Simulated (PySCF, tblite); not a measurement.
# C2H7ClOSi: deprotonation, NMR shifts, part 2 of 3

tblite 0.8.0 and PySCF 2.14.0. Atoms count from 0. The steps go on from the part before.

## 11. Vibrational analysis with GFN2-xTB

What the job is given:

```
{"job": {"kind": "ir", "xc": "GFN2-xTB", "basis": "xTB"}, "charge": -1, "multiplicity": 1}
C      2.010173     0.601245    -0.774399
O      0.642902     0.411198    -0.899282
Si    -0.426980     0.013264     0.342012
C     -2.125516    -0.513454     0.225186
Cl     0.691122    -1.593394     1.255737
H      2.237491     1.473353    -0.144417
H      2.434194     0.767541    -1.771537
H      2.487291    -0.277276    -0.323293
H     -0.139178     1.080080     1.338799
H     -2.334593    -1.484497    -0.219603
H     -2.817116     0.234518    -0.162334
```

Standard output:

```text
mode    cm-1     km/mol
  1      72.3      0.81
  2     107.6      0.46
  3     144.1      2.76
  4     172.4      4.46
  5     209.5     27.15
  6     258.6     25.32
  7     286.9     25.69
  8     324.8     70.56
  9     589.9     14.32
 10     601.4    266.37
 11     667.3    193.13
 12     784.6    100.81
 13     876.3    136.33
 14    1031.7    165.07
 15    1070.2    140.38
 16    1145.0      5.82
 17    1155.6     11.18
 18    1413.8      2.27
 19    1480.1      5.10
 20    1495.1      5.37
 21    1504.4      0.53
 22    1980.3    428.23
 23    2855.6     94.36
 24    2898.4     84.07
 25    2917.3    111.45
 26    2930.2    232.69
 27    2949.7    112.83
ZPE 190.943  H(298)-E 214.861  G(298)-E 105.789 kJ/mol  S 365.83 J/(mol K)
```

The strongest bands and the atoms that carry them (share of the mass-weighted mode):

```csv
cm⁻¹,km/mol,atoms
601,266.4,"O1 32 %, Si2 28 %, H10 12 %, H9 10 %"
667,193.1,H8 83 %
876,136.3,"H10 40 %, H9 36 %, C3 14 %"
1032,165.1,"C3 44 %, Si2 36 %"
1070,140.4,"O1 49 %, C0 45 %"
1980,428.2,H8 97 %
2930,232.7,H10 92 %
2950,112.8,H9 92 %
```

## 12. Optimising the geometry at PBE0-D3(BJ)/ma-def2-SVP

This step treats C₂H₆ClOSi−, `[CH2-][Si@@H](Cl)OC`.

The job, as its differences from that of step 11:

```diff
@@ -1,2 +1,2 @@
-{"job": {"kind": "ir", "xc": "GFN2-xTB", "basis": "xTB"}, "charge": -1, "multiplicity": 1}
+{"job": {"xc": "PBE0", "basis": "ma-def2-SVP", "d3": "d3bj", "grid": 1, "kind": "geom"}, "charge": -1, "multiplicity": 1}
 C      2.010173     0.601245    -0.774399
```

Standard output:

```text
step   0  E = -904.03420063  max force = 0.021197
step   1  E = -904.03753722  max force = 0.007628
step   2  E = -904.03900817  max force = 0.005535
step   3  E = -904.03965880  max force = 0.003774
step   4  E = -904.04033475  max force = 0.003389
step   5  E = -904.04134193  max force = 0.004181
step   6  E = -904.03899773  max force = 0.016587
step   7  E = -904.04242092  max force = 0.008297
step   8  E = -904.04269014  max force = 0.002915
step   9  E = -904.04303178  max force = 0.003065
step  10  E = -904.04311392  max force = 0.001830
step  11  E = -904.04323036  max force = 0.001078
step  12  E = -904.04325407  max force = 0.000196
step  13  E = -904.04327147  max force = 0.000202
step  14  E = -904.04328808  max force = 0.000296
step  15  E = -904.04329627  max force = 0.000163
optimisation converged
```

Wall time 3.4 min (1 thread of Intel Xeon at 2.50GHz, shared host); peak memory 0.54 GiB.

Relaxation path: (the energy doesn't fall at every step)

```
step  energy from step 0 (eV)  largest force component (eV/Å)
   0                   0.0000                          1.0900
   1                  -0.0908                          0.3922
   2                  -0.1308                          0.2846
   3                  -0.1485                          0.1941
   4                  -0.1669                          0.1743
   5                  -0.1943                          0.2150
   6                  -0.1305                          0.8529
   7                  -0.2237                          0.4266
   8                  -0.2310                          0.1499
   9                  -0.2403                          0.1576
  10                  -0.2425                          0.0941
  11                  -0.2457                          0.0554
  12                  -0.2464                          0.0101
  13                  -0.2468                          0.0104
  14                  -0.2473                          0.0152
  15                  -0.2475                          0.0084
```

Close pairs (by a distance rule), those that changed most:

| bond | before (Å) | after (Å) | change (Å) |
| --- | --- | --- | --- |
| Si2–Cl4 | 2.160 | 2.269 | +0.108 |
| Si2–C3 | 1.782 | 1.738 | -0.044 |
| Si2–H8 | 1.488 | 1.503 | +0.015 |
| O1–Si2 | 1.686 | 1.699 | +0.012 |
| C0–H5 | 1.100 | 1.110 | +0.011 |
| C0–H7 | 1.097 | 1.106 | +0.010 |
| C0–H6 | 1.096 | 1.105 | +0.009 |
| C3–H9 | 1.088 | 1.096 | +0.008 |

The next job starts from the end point, and lists it.

```csv
at the end point,value
point group (found at 0.08 Å tolerance),C1
"rotational constants (GHz, main isotopes)","3.035, 2.930, 1.608"
```

## 13. Single point (C2H6ClOSi−, [CH2-][Si@@H](Cl)OC): PBE0-D3(BJ)/ma-def2-TZVP

Geometry: PBE0-D3(BJ)/ma-def2-SVP.

What the job is given:

```
{"job": {"kind": "sp", "xc": "PBE0", "basis": "ma-def2-TZVP", "d3": "d3bj", "grid": 2}, "charge": -1, "multiplicity": 1}
C      2.164490     0.282530    -0.237556
O      0.889008     0.184058    -0.773730
Si    -0.544530     0.145795     0.136952
C     -1.995045    -0.103760    -0.787529
Cl     0.161126    -1.368227     1.671994
H      2.264297     1.138815     0.461927
H      2.887193     0.437071    -1.059465
H      2.455932    -0.627834     0.319627
H     -0.533719     1.331286     1.061454
H     -2.078770    -0.898324    -1.538406
H     -2.945551     0.210848    -0.338024
```

Standard output:

```text
coarse grid: 10232 points
cycle   1  E = -904.3095658006  dE =  2.709e-01  |g| = 8.434e-01  |ddm| = 2.375e+00
cycle   2  E = -903.9858927483  dE =  3.237e-01  |g| = 1.406e+00  |ddm| = 3.634e+00
cycle   3  E = -904.4699090984  dE = -4.840e-01  |g| = 1.478e-01  |ddm| = 3.226e+00
cycle   4  E = -904.4753398507  dE = -5.431e-03  |g| = 6.519e-02  |ddm| = 2.360e-01
cycle   5  E = -904.4762785345  dE = -9.387e-04  |g| = 8.191e-03  |ddm| = 6.854e-02
cycle   6  E = -904.4762861454  dE = -7.611e-06  |g| = 5.801e-03  |ddm| = 1.570e-02
cycle   7  E = -904.4762946125  dE = -8.467e-06  |g| = 9.347e-04  |ddm| = 6.272e-03
final grid: 89528 points
cycle   8  E = -904.4716416327  dE = -3.090e-05  |g| = 9.824e-03  |ddm| = 6.427e-02
cycle   9  E = -904.4716165352  dE =  2.510e-05  |g| = 1.474e-02  |ddm| = 1.722e-02
cycle  10  E = -904.4716598922  dE = -4.336e-05  |g| = 1.478e-03  |ddm| = 9.887e-03
cycle  11  E = -904.4716603614  dE = -4.692e-07  |g| = 2.033e-04  |ddm| = 1.312e-03
cycle  12  E = -904.4716603710  dE = -9.621e-09  |g| = 5.848e-05  |ddm| = 2.934e-04
converged SCF energy = -904.4716603710
```

It took 25 s on 1 thread of Intel Xeon at 2.50GHz, shared host; peak memory 0.67 GiB.

## 14. Relaxing the molecule with GFN2-xTB

This step treats C2H6ClOSi−, `[CH2-]O[Si@@H](C)Cl`.

What the job is given:

```
{"job": {"kind": "relax", "xc": "GFN2-xTB", "basis": "xTB"}, "charge": -1, "multiplicity": 1}
C      1.909000     0.570800    -0.844800
O      0.513800     0.279600    -0.772400
Si    -0.301500    -0.058500     0.640400
C     -2.053100    -0.480300     0.143400
Cl     0.585100    -1.669400     1.620900
H      2.122300     0.780000    -1.901400
H      2.515900    -0.261000    -0.506900
H     -0.195600     1.095800     1.597800
H     -2.631700    -0.768400     1.052200
H     -2.053200    -1.357100    -0.517400
H     -2.544200     0.349500    -0.348200
```

Standard output:

```text
step      E/eV     max force
  0    -486.47653    3.511
  1    -486.75884    1.371
  2    -486.81008    0.947
  3    -486.85903    0.561
  4    -486.87021    0.344
  5    -486.88184    0.228
  6    -486.88609    0.196
  7    -486.89191    0.254
  8    -486.89884    0.280
  9    -486.90939    0.380
 10    -486.92007    0.313
 11    -486.92793    0.266
 12    -486.93341    0.219
 13    -486.93784    0.196
 14    -486.94198    0.218
 15    -486.94632    0.222
 16    -486.95011    0.161
 17    -486.95333    0.151
 18    -486.95649    0.188
 19    -486.96025    0.169
 20    -486.96420    0.194
 21    -486.96769    0.186
 22    -486.97054    0.146
 23    -486.97274    0.132
 24    -486.97447    0.139
 25    -486.97607    0.113
 26    -486.97787    0.139
 27    -486.98013    0.166
 28    -486.98296    0.188
 29    -486.98625    0.201
 30    -486.98959    0.176
 31    -486.99121    0.157
 32    -486.99345    0.175
 33    -486.99469    0.098
 34    -486.99593    0.073
 35    -486.99657    0.064
 36    -486.99734    0.078
 37    -486.99798    0.077
 38    -486.99845    0.056
 39    -486.99877    0.055
 40    -486.99902    0.036
 41    -486.99922    0.046
 42    -486.99944    0.054
 43    -486.99976    0.082
 44    -487.00028    0.111
 45    -487.00100    0.116
 46    -487.00173    0.086
 47    -487.00228    0.071
 48    -487.00275    0.079
 49    -487.00335    0.095
 50    -487.00417    0.110
 51    -487.00494    0.112
 52    -487.00600    0.077
 53    -487.00698    0.072
 54    -487.00753    0.071
 55    -487.00797    0.070
 56    -487.00838    0.058
 57    -487.00871    0.050
 58    -487.00895    0.044
 59    -487.00911    0.040
 60    -487.00927    0.040
 61    -487.00942    0.027
 62    -487.00960    0.021
 63    -487.00965    0.021
 64    -487.00972    0.021
 65    -487.00977    0.021
 66    -487.00988    0.024
 67    -487.01001    0.026
 68    -487.01015    0.029
 69    -487.01025    0.030
 70    -487.01030    0.017
 71    -487.01031    0.008
```

The steps of the relaxation: (not every step is listed)

```csv
step,energy from step 0 (eV),largest force (eV/Å)
0,0.0000,3.5107
1,-0.2823,1.3708
2,-0.3336,0.9472
3,-0.3825,0.5609
4,-0.3937,0.3442
5,-0.4053,0.2279
6,-0.4096,0.1964
7,-0.4154,0.2545
8,-0.4223,0.2803
13,-0.4613,0.1961
18,-0.4800,0.1878
23,-0.4962,0.1321
28,-0.5064,0.1882
33,-0.5182,0.0977
38,-0.5219,0.0563
43,-0.5232,0.0822
48,-0.5262,0.0791
53,-0.5304,0.0722
58,-0.5324,0.0442
63,-0.5331,0.0215
66,-0.5333,0.0239
67,-0.5335,0.0263
68,-0.5336,0.0287
69,-0.5337,0.0302
70,-0.5338,0.0166
71,-0.5338,0.0077
```

Distances of close pairs at the start and the end, largest changes first:

```
   bond  before (Å)  after (Å)  change (Å)
 O1–Si2       1.666      1.556      -0.110
  C0–O1       1.427      1.501      +0.074
  C0–H6       1.084      1.118      +0.035
Si2–Cl4       2.084      2.117      +0.033
 Si2–H7       1.503      1.474      -0.029
  C3–H8       1.115      1.086      -0.029
 Si2–C3       1.869      1.896      +0.027
  C0–H5       1.098      1.117      +0.019
```

The end geometry stands in the next job.

## 15. Harmonic vibrations with GFN2-xTB

What the job is given:

```
{"job": {"kind": "ir", "xc": "GFN2-xTB", "basis": "xTB"}, "charge": -1, "multiplicity": 1}
C      1.880326     0.783679    -1.120120
O      0.555245     0.196607    -0.730413
Si    -0.232200    -0.111933     0.575660
C     -2.050586    -0.449280     0.156571
Cl     0.381363    -1.854852     1.608052
H      2.181397     0.126486    -1.971200
H      2.576522     0.499562    -0.292480
H     -0.148720     0.833177     1.704150
H     -2.597744    -0.715478     1.056278
H     -2.164861    -1.261783    -0.554279
H     -2.513969     0.434932    -0.268701
```

Standard output:

```text
mode    cm-1     km/mol
  1      60.9      0.08
  2      87.4     10.22
  3     116.1      3.10
  4     158.9     15.61
  5     166.7      1.21
  6     207.1     15.30
  7     265.9     12.16
  8     347.5    100.16
  9     610.8     56.35
 10     673.6     50.56
 11     717.7    129.02
 12     761.2    129.28
 13     828.0    138.86
 14     846.3    105.69
 15    1076.3     18.43
 16    1175.8     10.50
 17    1227.7    175.96
 18    1377.7      4.51
 19    1499.4     91.15
 20    1514.8      1.50
 21    1517.5      0.92
 22    2130.9    328.69
 23    2635.7    387.49
 24    2666.8    488.99
 25    3031.6     78.11
 26    3037.4     69.03
 27    3044.6     22.92
ZPE 190.111  H(298)-E 214.706  G(298)-E 103.595 kJ/mol  S 372.67 J/(mol K)
```

The strongest bands and the atoms that carry them (share of the mass-weighted mode):

```csv
cm⁻¹,km/mol,atoms
718,129.0,H7 91 %
761,129.3,"C3 39 %, Si2 36 %, H9 10 %"
828,138.9,"H9 35 %, H10 32 %, C3 16 %"
846,105.7,"H8 42 %, C3 16 %, H10 15 %, H9 11 %"
1228,176.0,"O1 48 %, H5 24 %, Si2 17 %"
2131,328.7,H7 97 %
2636,387.5,H6 84 %
2667,489.0,H5 86 %
```

## 16. Relaxing the molecule at PBE0-D3(BJ)/ma-def2-SVP

This step treats C2H6ClOSi−, `[CH2-]O[Si@@H](C)Cl`.

The job, as its differences from that of step 15:

```diff
@@ -1,2 +1,2 @@
-{"job": {"kind": "ir", "xc": "GFN2-xTB", "basis": "xTB"}, "charge": -1, "multiplicity": 1}
+{"job": {"xc": "PBE0", "basis": "ma-def2-SVP", "d3": "d3bj", "grid": 1, "kind": "geom"}, "charge": -1, "multiplicity": 1}
 C      1.880326     0.783679    -1.120120
```

Standard output:

```text
step   0  E = -903.98939874  max force = 0.031102
step   1  E = -903.99332732  max force = 0.007831
step   2  E = -903.99373389  max force = 0.004809
step   3  E = -903.99520478  max force = 0.008099
step   4  E = -903.99634493  max force = 0.012114
step   5  E = -903.99939085  max force = 0.014161
step   6  E = -904.00227850  max force = 0.019295
step   7  E = -904.01092058  max force = 0.058406
step   8  E = -904.01250362  max force = 0.039925
step   9  E = -904.02865734  max force = 0.031120
step  10  E = -904.02825900  max force = 0.020757
step  11  E = -904.03291939  max force = 0.018058
step  12  E = -904.03244742  max force = 0.016176
step  13  E = -904.03612968  max force = 0.005111
step  14  E = -904.03853848  max force = 0.015135
step  15  E = -904.04285019  max force = 0.018388
step  16  E = -904.04802474  max force = 0.009710
step  17  E = -904.04857072  max force = 0.017808
step  18  E = -904.04717722  max force = 0.023437
step  19  E = -904.05101323  max force = 0.004593
step  20  E = -904.05139290  max force = 0.002340
step  21  E = -904.05148799  max force = 0.001736
step  22  E = -904.05154622  max force = 0.000564
step  23  E = -904.05155989  max force = 0.000230
optimisation converged
```

Run time: 5.2 min. Hardware: 1 thread of Intel Xeon at 2.50GHz, shared host; peak memory 0.55 GiB.

Along the way: (the energy doesn't fall at every step)

```csv
step,energy from step 0 (eV),largest force component (eV/Å)
0,0.0000,1.5993
1,-0.1069,0.4027
2,-0.1180,0.2473
3,-0.1580,0.4165
4,-0.1890,0.6229
5,-0.2719,0.7282
6,-0.3505,0.9922
7,-0.5856,3.0034
8,-0.6287,2.0530
9,-1.0683,1.6003
10,-1.0574,1.0674
11,-1.1843,0.9286
12,-1.1714,0.8318
13,-1.2716,0.2628
14,-1.3372,0.7783
15,-1.4545,0.9455
16,-1.5953,0.4993
17,-1.6102,0.9157
18,-1.5722,1.2052
19,-1.6766,0.2362
20,-1.6869,0.1203
21,-1.6895,0.0893
22,-1.6911,0.0290
23,-1.6915,0.0118
```

Distances of close pairs at the start and the end, largest changes first:

| bond | before (Å) | after (Å) | change (Å) |
| --- | --- | --- | --- |
| C0–Si2 | 2.853 | 1.825 | -1.028 |
| Si2–Cl4 | 2.117 | 2.399 | +0.282 |
| O1–Si2 | 1.556 | 1.809 | +0.253 |
| C0–O1 | 1.501 | 1.437 | -0.064 |
| Si2–H7 | 1.474 | 1.493 | +0.019 |
| C3–H9 | 1.086 | 1.102 | +0.016 |
| C3–H10 | 1.085 | 1.101 | +0.016 |
| C3–H8 | 1.086 | 1.100 | +0.013 |

The next job starts from the end point, and lists it.

```csv
at the end point,value
point group (found at 0.08 Å tolerance),C1
"rotational constants (GHz, main isotopes)","5.054, 1.959, 1.560"
```

## 17. Single point (C2H6ClOSi−, C[SiH-]1(Cl)CO1): PBE0-D3(BJ)/ma-def2-TZVP

Geometry: PBE0-D3(BJ)/ma-def2-SVP.

What the job is given:

```
{"job": {"kind": "sp", "xc": "PBE0", "basis": "ma-def2-TZVP", "d3": "d3bj", "grid": 2}, "charge": -1, "multiplicity": 1}
C      1.311077     0.185611    -0.758969
O      0.387595     1.286722    -0.767348
Si     0.013358     0.071577     0.518949
C     -1.737379    -0.434894     0.036963
Cl     0.360971    -1.916225     1.816090
H      2.356519     0.453375    -0.511161
H      1.289129    -0.446659    -1.668257
H      0.133907     0.909763     1.748772
H     -2.267837    -0.894571     0.883383
H     -1.682630    -1.181380    -0.771808
H     -2.292553     0.439830    -0.336636
```

Standard output:

```text
coarse grid: 10232 points
cycle   1  E = -904.3185083595  dE =  2.437e-01  |g| = 8.515e-01  |ddm| = 2.326e+00
cycle   2  E = -903.8718687812  dE =  4.466e-01  |g| = 1.696e+00  |ddm| = 5.987e+00
cycle   3  E = -904.4713228592  dE = -5.995e-01  |g| = 2.256e-01  |ddm| = 5.593e+00
cycle   4  E = -904.4820264744  dE = -1.070e-02  |g| = 7.556e-02  |ddm| = 2.582e-01
cycle   5  E = -904.4831979306  dE = -1.171e-03  |g| = 1.028e-02  |ddm| = 7.124e-02
cycle   6  E = -904.4832195665  dE = -2.164e-05  |g| = 4.986e-03  |ddm| = 2.037e-02
cycle   7  E = -904.4832254683  dE = -5.902e-06  |g| = 7.433e-04  |ddm| = 5.375e-03
final grid: 89528 points
cycle   8  E = -904.4786438784  dE = -2.883e-05  |g| = 1.051e-02  |ddm| = 4.822e-02
cycle   9  E = -904.4786059867  dE =  3.789e-05  |g| = 1.774e-02  |ddm| = 1.734e-02
cycle  10  E = -904.4786632354  dE = -5.725e-05  |g| = 1.883e-03  |ddm| = 1.215e-02
cycle  11  E = -904.4786639361  dE = -7.008e-07  |g| = 2.328e-04  |ddm| = 1.674e-03
cycle  12  E = -904.4786639485  dE = -1.236e-08  |g| = 8.103e-05  |ddm| = 2.972e-04
cycle  13  E = -904.4786639499  dE = -1.434e-09  |g| = 2.093e-05  |ddm| = 1.103e-04
converged SCF energy = -904.4786639499
```

It took 27 s on 1 thread of Intel Xeon at 2.50GHz, shared host; peak memory 0.68 GiB.

## 18. Deprotonation: PBE0-D3(BJ)/ma-def2-TZVP

This step combines the energies above: geometries from PBE0-D3(BJ)/ma-def2-SVP, zero-point and thermal terms from GFN2-xTB.

What the job is given:

```
{"job": {"kind": "ac", "geom": {"xc": "PBE0", "basis": "ma-def2-SVP", "d3": "d3bj", "grid": 1}, "level": {"xc": "PBE0", "basis": "ma-def2-TZVP", "d3": "d3bj"}}, "charge": 0, "multiplicity": 1}
C      1.892797     0.576903    -0.839487
O      0.524496     0.270940    -0.749427
Si    -0.318991    -0.050857     0.637200
C     -2.050583    -0.494917     0.164002
Cl     0.588299    -1.665516     1.609562
H      2.152297     1.469918    -0.243188
H      2.133314     0.781709    -1.892644
H      2.515482    -0.266804    -0.495905
H     -0.207084     1.086812     1.592740
H     -2.640719    -0.761545     1.053460
H     -2.043796    -1.354401    -0.522703
H     -2.537290     0.353451    -0.341353
```

Output (the driver's rows laid out field by field):

```text
deprotonation site by site, PBE0-D3(BJ)/ma-def2-TZVP // PBE0-D3(BJ)/ma-def2-SVP

row 1
  formula                 C2H6ClOSi
  charge                  -1
  multiplicity            1
  smiles                  CO[Si-](C)Cl
  kept                    yes
  pieces                  1
  point_group             C1
  atom                    2
  element                 Si
  electronic              1561.12
  enthalpy                1540.86
  free_energy             1507.5
  share_gas               0.9997

row 2
  formula                 C2H6ClOSi
  charge                  -1
  multiplicity            1
  smiles                  [CH2-][Si@@H](Cl)OC
  kept                    yes
  pieces                  1
  point_group             C1
  atom                    3
  element                 C
  electronic              1613.1
  enthalpy                1579.36
  free_energy             1547.91
  share_gas               8.324e-08

row 3
  formula                 C2H6ClOSi
  charge                  -1
  multiplicity            1
  smiles                  C[SiH-]1(Cl)CO1
  kept                    no
  pieces                  1
  point_group             C1
  atom                    0
  element                 C
  faults                  thermal_terms_from_another_structure
  bonds                   0 1; 0 2; 0 5; 0 6; 1 2; 2 3; 2 4; 2 7; 3 8; 3 9; 3 10
  electronic              1594.71
  enthalpy                1560.82
  free_energy             1527.64
  share_gas               0.0002961
```

Energy needed to remove a proton (kJ/mol, gas phase, 298 K for the thermal columns):

| site | product | electronic | enthalpy | free energy |
| --- | --- | --- | --- | --- |
| Si2 | CO[Si-](C)Cl | 1561.1 | 1540.9 | 1507.5 |
| C3 | [CH2-][Si@@H](Cl)OC | 1613.1 | 1579.4 | 1547.9 |
| C0 | C[SiH-]1(Cl)CO1 (rearranged) | 1594.7 | 1560.8 | 1527.6 |

The driver flags rows whose values are rough: thermal terms taken from another structure (C0).

(Continued in part 3 of 3.)
